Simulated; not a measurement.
# Cs3N: from a guess to a relaxed structure, part 4 of 4

The task: take a trial cell of Cs3N to zero force and stress.

DFT PBE, scalar-relativistic, plane waves, PAW. Earlier steps stand in the parts before.

## Step 7: Changing settings: n_extra_bands 4, mixing.algorithm msr1, mixing.beta 0.3

Input file input.yaml:

```yaml
crystal:
  lattice:
    - [5.5041748996, 0.0, 0.0]
    - [0.0, 5.5041748996, 0.0]
    - [0.0, 0.0, 5.2182372204]
  atoms:
    - { symbol: Cs, position: [0.0, 0.5, 0.5] }
    - { symbol: Cs, position: [0.5, 0.0, 0.5] }
    - { symbol: Cs, position: [0.5, 0.5, 0.0] }
    - { symbol: "N", position: [0.0, 0.0, 0.0], spin: 0.87 }
basis:
  ecutwfc: 420
kpoints:
  mp_grid: { grid: [8, 8, 10] }
hamiltonian:
  xc: pbe
scf:
  occupations: { method: gaussian, width: 0.1 }
  n_extra_bands: 4
  mixing: { algorithm: msr1, beta: 0.3 }
output:
  forces: true
  eigenvalues: true
  stress: true
magnetization:
  spin_polarized: true
```

Run with:

```sh
$ dft run input.yaml --threads 1 --pin off --max-ram 2048MiB --backend cpu --events-out ev --progress --plain --runs-dir out
```

The log of the run:

```text
Warning: the band count 20 (scf.n_extra_bands) hosts the net moment |M| = 0.8700 μB (N_el = 32) but caps the reachable moment at 2·n_bands − N_el = 8.0000 μB, below the 21 bands that the automatic rule leaves for it — a moment growing past the seed, or the majority channel's smearing tail, pins there with fewer empty majority states than that count leaves; raise or omit scf.n_extra_bands unless the cap is intended
Warning: RAYON_NUM_THREADS=1 ignored (pool sized by the plan → 1); use --threads N
scf.n_extra_bands = 4 over 16 filled bands (N_el = 32.0): the run solves 20 bands
Engine: dft, aarch64-unknown-linux-gnu
Pseudopotentials: kind: paw
Pseudopotential: Cs, paw, valence charge 9, recommended cutoff 420 eV (normal), Cs.paw
Pseudopotential: N, paw, valence charge 5, recommended cutoff 420 eV (normal), N.paw
Functional definition: PBE
  parameter kappa = 0.804
  parameter beta = 0.06672455060314922
  exchange = pbe_x(kappa = kappa, mu = beta*pi^2/3)
  correlation = pbe_c(beta = beta)
Crystal: 4 atoms, lattice volume = 158.091 Å³
Basis set: ecut = 420 eV, 3101 PW (Γ), exchange–correlation on 80×80×72 points (8 copies of the dense FFT grid, shifted against one another)
Bands: 20, of which v1, the nominal top of the filled ones, is band 16 counted from 1 (15 counted from 0)
Symmetry: 16 space group operations
Space group: P4/mmm (ITA 123), of the structure as read, at distance tolerance 5.4e-5 Å
Magnetic group: BNS 123.339 (UNI 999), of the structure as read, at distance tolerance 5.4e-5 Å
k-points: 90 of 640
Non-local potential: Cs, projectors of the file, l = 0: 3, l = 1: 2, l = 2: 2, l = 3: 2
Non-local potential: N, projectors of the file, l = 0: 2, l = 1: 2, l = 2: 1
PAW form: soft (Blöchl's): semilocal exchange-correlation on the pseudo side does not see the compensation charge
PAW one-centre angular grid: Cs, 194 points (default); XC on 64 Gauss nodes
PAW one-centre angular grid: N, 110 points (default); XC on 64 Gauss nodes
Initial density: superposition of atomic densities (chi_scale 0.1, normalization cell, long waves kept (reshape's long-wave potential 0.01 eV rms))
Starting moments: Σ|m| = 0.87 μB on 1 of 4 sites
Initial wavefunctions: pseudopotential atomic-orbital guess
Functional: x = pbe(κ = 0.804, μ = 0.2195149727645171), c = pbe(β = 0.06672455060314922)
SCF iter   1: F=—  HF=-17395.043053 eV  |F-HF|=—  |Δ(HF+E_count)|=         —  Δρ=4.82e-2 (↑4.82e-2 ↓4.76e-2)  dr2=3.03e1  dr2_m=1.51e-2  M=1.526 μB ∫|m|=1.527 μB  β_m=1.00  ethr=3.10e-3  ⟨swp⟩=9.0  Hψ=20994  notcnv=0
preconditioner: auto → Kerker (q_TF=auto, 2.091 Å⁻¹)  [metal: Δε(μ)=0.006 eV  Ē_g=9.584 eV  σ=0.100 eV  W_gap=0.03  n_scr=26 (ndim 8)  ℏωp=15.1 eV  f_vac=0.000  D(μ)=5.60/eV (n_scr^D=32)]
spin=Collinear: Kerker preconditioning applied to the charge; magnetization (m = ρ↑ − ρ↓) channel mixes plain (no charge-response kernel on spin).
SCF iter   2: F=—  HF=-17392.480834 eV  |F-HF|=—  |Δ(HF+E_count)|=    2.56e0  Δρ=1.88e-2 (↑9.52e-3 ↓1.88e-2)  dr2=2.40e0  dr2_m=6.10e-2  M=0.448 μB ∫|m|=0.733 μB  β_m=0.30  ethr=3.10e-3  ⟨swp⟩=3.2  Hψ=9191  notcnv=0  defer=1
SCF iter   3: F=—  HF=-17392.349816 eV  |F-HF|=—  |Δ(HF+E_count)|=   1.31e-1  Δρ=5.50e-3 (↑3.50e-3 ↓5.50e-3)  dr2=1.46e-1  dr2_m=9.97e-3  M=0.732 μB ∫|m|=0.958 μB  β_m=1.00  ethr=3.10e-3  ⟨swp⟩=2.0  Hψ=5344  notcnv=0
SCF iter   4: F=—  HF=-17392.402427 eV  |F-HF|=—  |Δ(HF+E_count)|=   5.26e-2  Δρ=4.24e-3 (↑2.15e-3 ↓4.24e-3)  dr2=1.37e-1  dr2_m=3.60e-3  M=0.608 μB ∫|m|=0.913 μB  β_m=0.30  ethr=4.56e-4  ⟨swp⟩=2.0  Hψ=5653  notcnv=0
SCF iter   5: F=—  HF=-17392.410342 eV  |F-HF|=—  |Δ(HF+E_count)|=   7.91e-3  Δρ=4.89e-3 (↑3.03e-3 ↓4.89e-3)  dr2=1.53e-1  dr2_m=3.32e-3  M=0.731 μB ∫|m|=1.004 μB  β_m=1.00  ethr=4.27e-4  ⟨swp⟩=2.2  Hψ=5004  notcnv=0
SCF iter   6: F=—  HF=-17392.401271 eV  |F-HF|=—  |Δ(HF+E_count)|=   9.07e-3  Δρ=1.32e-3 (↑1.32e-3 ↓8.46e-4)  dr2=5.54e-3  dr2_m=9.97e-4  M=0.666 μB ∫|m|=0.994 μB  β_m=0.30  ethr=4.27e-4  ⟨swp⟩=1.8  Hψ=4541  notcnv=0
SCF iter   7: F=—  HF=-17392.404588 eV  |F-HF|=—  |Δ(HF+E_count)|=   3.32e-3  Δρ=1.27e-3 (↑1.13e-3 ↓1.27e-3)  dr2=6.84e-3  dr2_m=9.87e-4  M=0.638 μB ∫|m|=0.972 μB  β_m=0.30  ethr=1.73e-5  ⟨swp⟩=2.1  Hψ=5690  notcnv=0
SCF iter   8: F=—  HF=-17392.405765 eV  |F-HF|=—  |Δ(HF+E_count)|=   1.18e-3  Δρ=1.03e-3 (↑5.56e-4 ↓1.03e-3)  dr2=2.78e-3  dr2_m=6.58e-4  M=0.665 μB ∫|m|=0.988 μB  β_m=0.30  ethr=1.73e-5  ⟨swp⟩=2.0  Hψ=4170  notcnv=0
SCF iter   9: F=—  HF=-17392.406230 eV  |F-HF|=—  |Δ(HF+E_count)|=   4.65e-4  Δρ=9.71e-4 (↑3.76e-4 ↓9.71e-4)  dr2=6.13e-4  dr2_m=6.01e-4  M=0.656 μB ∫|m|=0.982 μB  β_m=0.30  ethr=8.70e-6  ⟨swp⟩=1.9  Hψ=4004  notcnv=0
Mixer restart at iter 9: flushing history
spin-set hold released at iteration 9 (site moments contracting): the magnetisation degrees of freedom join the quasi-Newton model from the next iteration; the mixer history was flushed
SCF iter  10: F=—  HF=-17392.406764 eV  |F-HF|=—  |Δ(HF+E_count)|=   5.34e-4  Δρ=9.48e-4 (↑3.17e-4 ↓9.48e-4)  dr2=6.36e-4  dr2_m=5.40e-4  M=0.655 μB ∫|m|=0.981 μB  β_m=0.46  ethr=1.91e-6  ⟨swp⟩=1.9  Hψ=4814  notcnv=0
SCF iter  11: F=—  HF=-17392.407913 eV  |F-HF|=—  |Δ(HF+E_count)|=   1.15e-3  Δρ=7.46e-4 (↑2.25e-4 ↓7.46e-4)  dr2=7.44e-4  dr2_m=3.08e-4  M=0.655 μB ∫|m|=0.979 μB  β_m=0.82  ethr=1.91e-6  ⟨swp⟩=2.1  Hψ=5833  notcnv=0
SCF iter  12: F=—  HF=-17392.408401 eV  |F-HF|=—  |Δ(HF+E_count)|=   4.88e-4  Δρ=6.20e-4 (↑1.90e-4 ↓6.20e-4)  dr2=8.93e-4  dr2_m=1.68e-4  M=0.649 μB ∫|m|=0.974 μB  β_m=0.42  ethr=1.91e-6  ⟨swp⟩=2.1  Hψ=5865  notcnv=0
SCF iter  13: F=—  HF=-17392.408591 eV  |F-HF|=—  |Δ(HF+E_count)|=   1.90e-4  Δρ=2.19e-4 (↑1.49e-4 ↓2.19e-4)  dr2=3.82e-4  dr2_m=2.88e-5  M=0.656 μB ∫|m|=0.977 μB  β_m=0.81  ethr=1.91e-6  ⟨swp⟩=2.2  Hψ=5814  notcnv=0
SCF iter  14: F=—  HF=-17392.408588 eV  |F-HF|=—  |Δ(HF+E_count)|=   2.73e-6  Δρ=1.17e-4 (↑9.08e-5 ↓1.17e-4)  dr2=1.08e-4  dr2_m=4.79e-6  M=0.652 μB ∫|m|=0.974 μB  β_m=0.90  ethr=1.19e-6  ⟨swp⟩=2.1  Hψ=5972  notcnv=0
SCF iter  15: F=—  HF=-17392.408617 eV  |F-HF|=—  |Δ(HF+E_count)|=   2.85e-5  Δρ=1.12e-4 (↑3.43e-5 ↓1.12e-4)  dr2=6.68e-5  dr2_m=4.25e-6  M=0.645 μB ∫|m|=0.972 μB  β_m=0.95  ethr=3.38e-7  ⟨swp⟩=2.1  Hψ=6025  notcnv=0
SCF iter  16: F=—  HF=-17392.408618 eV  |F-HF|=—  |Δ(HF+E_count)|=   1.23e-6  Δρ=6.38e-5 (↑3.33e-5 ↓6.38e-5)  dr2=2.69e-5  dr2_m=6.81e-7  M=0.644 μB ∫|m|=0.972 μB  β_m=0.86  ethr=2.09e-7  ⟨swp⟩=2.0  Hψ=5454  notcnv=0
SCF iter  17: F=—  HF=-17392.408619 eV  |F-HF|=—  |Δ(HF+E_count)|=   1.18e-6  Δρ=1.05e-5 (↑9.53e-6 ↓1.05e-5)  dr2=2.32e-7  dr2_m=1.15e-7  M=0.644 μB ∫|m|=0.974 μB  β_m=0.93  ethr=8.41e-8  ⟨swp⟩=2.0  Hψ=5010  notcnv=0
SCF iter  18: F=—  HF=-17392.408621 eV  |F-HF|=—  |Δ(HF+E_count)|=   2.20e-6  Δρ=1.02e-5 (↑7.51e-6 ↓1.02e-5)  dr2=1.22e-7  dr2_m=1.06e-7  M=0.642 μB ∫|m|=0.976 μB  β_m=0.97  ethr=3.13e-10  ⟨swp⟩=7.8  Hψ=19036  notcnv=0
SCF iter  19: F=—  HF=-17392.408626 eV  |F-HF|=—  |Δ(HF+E_count)|=   4.72e-6  Δρ=7.77e-6 (↑7.77e-6 ↓7.75e-6)  dr2=1.44e-7  dr2_m=7.36e-8  M=0.638 μB ∫|m|=0.980 μB  β_m=0.98  ethr=3.13e-10  ⟨swp⟩=7.2  Hψ=17307  notcnv=0
iter 20 did not close the SCF: its close was put off for a magnetic moment that had not settled (scf_convergence_deferred on its scf_iter line)
SCF iter  20: F=-17392.408631 eV  HF=-17392.408631 eV  |F-HF|=2.92e-7  |Δ(HF+E_count)|=   5.05e-6  Δρ=7.19e-6 (↑5.25e-6 ↓7.19e-6)  dr2=3.91e-8  dr2_m=5.07e-8  M=0.633 μB ∫|m|=0.986 μB  β_m=0.71  ethr=3.13e-10  ⟨swp⟩=3.7  Hψ=17698  notcnv=0
SCF iter  21: F=—  HF=-17392.408636 eV  |F-HF|=—  |Δ(HF+E_count)|=   4.84e-6  Δρ=6.24e-6 (↑2.89e-6 ↓6.24e-6)  dr2=1.49e-7  dr2_m=2.43e-8  M=0.626 μB ∫|m|=0.993 μB  β_m=0.88  ethr=1.22e-10  ⟨swp⟩=3.7  Hψ=8900  notcnv=0
iter 22 did not close the SCF: its close was put off for a magnetic moment that had not settled (scf_convergence_deferred on its scf_iter line)
SCF iter  22: F=-17392.408639 eV  HF=-17392.408639 eV  |F-HF|=5.69e-8  |Δ(HF+E_count)|=   3.12e-6  Δρ=2.97e-6 (↑1.37e-6 ↓2.97e-6)  dr2=7.65e-8  dr2_m=1.49e-9  M=0.616 μB ∫|m|=1.003 μB  β_m=0.90  ethr=1.22e-10  ⟨swp⟩=4.2  Hψ=19668  notcnv=0
SCF iter  23: F=-17392.408639 eV  HF=-17392.408639 eV  |F-HF|=7.52e-9  |Δ(HF+E_count)|=   2.37e-8  Δρ=1.29e-6 (↑4.17e-7 ↓1.29e-6)  dr2=1.04e-8  dr2_m=5.70e-10  M=0.616 μB ∫|m|=1.003 μB  ethr=1.22e-10  ⟨swp⟩=2.0  Hψ=13260  notcnv=0
SCF 1 converged in 23 iterations: F = -17392.408639 eV  dr2 = 1.04e-8
SCF converged after 23 iterations
Magnetization: 0.6156 μB (16.3078 up, 15.6922 down)
Absolute magnetization: 1.0033 μB (∫|ρ↑−ρ↓|, with the PAW one-centre terms)
Spin contamination: 0.0966 ħ² per cell (⟨S²⟩ above its minimum at these occupations)
Per-site moments (μB) at R_I (Å): [(-0.0226488763448696, 1.5643208111367117), (-0.022648876344869638, 1.5643208111367117), (-0.031570726639837364, 1.5643208111367117), (0.7934302204979354, 1.5643208111367117)]
Free energy (F): -17392.408639 eV
Harris-Foulkes:  -17392.408639 eV  (|F-HF|=7.52e-9)
Internal energy: -17392.389744 eV  (E = F + TS)
E sigma→0 (E₀):  -17392.399191 eV
Entropy (-TS):   -0.018895 eV (-4.724 meV/atom)
Fermi energy:    6.924752 eV
--- Per-component energies (eV) ---
  E_band       = -136.337642
  E_kinetic    = 549.947218
  E_local      = -856.354014  (includes V_loc(G=0)·N_el)
  E_nonlocal   = 137.163215
  E_hartree    = 283.178528
  E_xc         = -581.566217
  E_vxc        = -453.897062  (∫ρ·V_xc dr)
  E_paw        = -15325.981277  (= ΣΔE_a)
  E_vpaw       = -79.553251  (= ΣTr[D̂ρ^β])
  E_aug_tail   = 0.000077  (compensation charges beyond the density's cutoff)
  E_ewald      = -1598.777273
  E_smearing   = -0.018895  (= −TS)
  E_closure    = 0.000000  (closes the sum)
  Σ components = -17392.408639   (vs F -17392.408639, Δ=0.00e0)
--- Forces (eV/Å), atoms counted from 1 ---
  atom   1  Cs     0.00000000     0.00000000     0.00000000
  atom   2  Cs     0.00000000    -0.00000000     0.00000000
  atom   3  Cs     0.00000000     0.00000000     0.00000000
  atom   4  N      0.00000000     0.00000000     0.00000000
  max |Σ_I F_I| component: 1.06e-29 eV/Å
--- Stress (GPa, compression-positive) ---
       -0.044393       0.000000       0.000000
        0.000000      -0.044393       0.000000
        0.000000       0.000000      -0.011091
  P = ⅓ Tr σ = -0.0333 GPa (-0.333 kbar)
--- Band table (eV; the first three rows and the last of 180) ---
  k-point 0 ↑: bands = ["-17.0423", "-16.5836", "-16.5816", "-4.6939", "-4.5360", "-4.5360", "-4.4850", "-3.3033", "-3.3033", "-3.2882", "-2.8584", "-2.8584", "-2.8451", "5.4964", "5.9402", "6.4900", "6.4900", "7.3875", "7.8970", "7.9693"]
  k-point 1 ↑: bands = ["-17.0314", "-16.5932", "-16.5833", "-4.7226", "-4.5118", "-4.5118", "-4.4328", "-3.3150", "-3.3150", "-3.2990", "-2.8962", "-2.8830", "-2.8830", "5.6153", "5.8379", "6.4535", "6.4535", "7.5481", "7.9292", "8.0862"]
  k-point 2 ↑: bands = ["-17.0000", "-16.6265", "-16.5823", "-4.7674", "-4.4421", "-4.4421", "-4.3196", "-3.3565", "-3.3565", "-3.3271", "-3.0349", "-2.9421", "-2.9421", "5.6076", "5.9706", "6.3700", "6.3700", "7.9505", "8.0204", "8.4237"]
  k-point 89 ↓: bands = ["-16.8005", "-16.7134", "-16.7134", "-5.3128", "-4.3556", "-4.3556", "-4.1644", "-3.6080", "-3.0988", "-2.9487", "-2.8011", "-2.7286", "-2.7286", "6.9832", "6.9832", "7.2928", "7.4631", "7.4631", "7.7471", "8.2473"]
```

Run time: 78 s. Hardware: 1 thread of Arm Neoverse V2, shared host; peak memory 0.68 GiB.

| run | ending | energy change | pressure (GPa) | gap (eV) | abs. moment (μB) | force (eV/Å) | cycles | time |
| --- | --- | --- | --- | --- | --- | --- | --- | --- |
| step 6 | converged | 0 | 0.0 | 0.00 | 1.00 | 0.00 | - | 2.8 min |
| variant | converged | 0.0 meV/atom | 0.0 | 0.00 | 1.00 | 0.00 | 23 | 78 s |

With the changed band count and mixing the energy agrees within 0.5 meV/atom.

## Step 8: Outcome

The summary covers parts 1 to 4. Changes of volume or cell count from the first structure of part 1.

```
                                                              quantity                                                                      value
                                symmetry at the end (tolerance 0.05 Å)                                               space group P4/mmm (No. 123)
                                                     conventional cell  a = 5.504 Å, b = 5.504 Å, c = 5.218 Å, α = 90.00°, β = 90.00°, γ = 90.00°
                                                                volume                                                              39.52 Å³/atom
energy over the elements (uncorrected; H, N, O, F and Cl as molecules)                                                              +0.98 eV/atom
                                                       gap on the mesh                                                               none (metal)
                                                          total moment                                                               0.62 μB/cell
```

In words: The space group P4/mmm (No. 123) is kept, and the volume per atom shrinks by 13.6 % from the first guess. The formation energy is positive, so the separate elements lie lower. No finished test with a distortion of lower symmetry is shown, so the end may be a saddle point. Other magnetic orders were not searched.
